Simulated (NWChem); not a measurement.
# Correlation energy of imidazole (C3H4N2)

```xyz
9

C      0.8914     0.7617     0.0000
C      0.9839    -0.6129     0.0000
N     -0.3200    -1.0584     0.0000
C     -1.1249     0.0466     0.0000
N     -0.4237     1.1565     0.0000
H      1.7070     1.4842     0.0000
H      1.8322    -1.2927     0.0000
H     -0.6227    -2.0250     0.0000
H     -2.2130    -0.0265     0.0000
```
Charge 0, spin multiplicity 1.

The numbers come from NWChem runs, not from measurements. Structure: optimised with B3LYP/def2-SVP, a minimum by its harmonic frequencies.

Basis set: def2-SVP. Each correlation energy counts from its own Hartree-Fock reference.

The correlated methods keep 5 core orbitals frozen. No row is a measurement; the coupled-cluster row has its own basis-set and correlation limits.

Q: One of these methods gave a correlation energy of -719.9 mHa. Which?
A. SCS-MP2
B. CCSD+T(CCSD)
C. MP2
D. CCSD

A: C, MP2. The others give -698.5 (SCS-MP2), -744.4 (CCSD), -775.9 (CCSD+T(CCSD)).
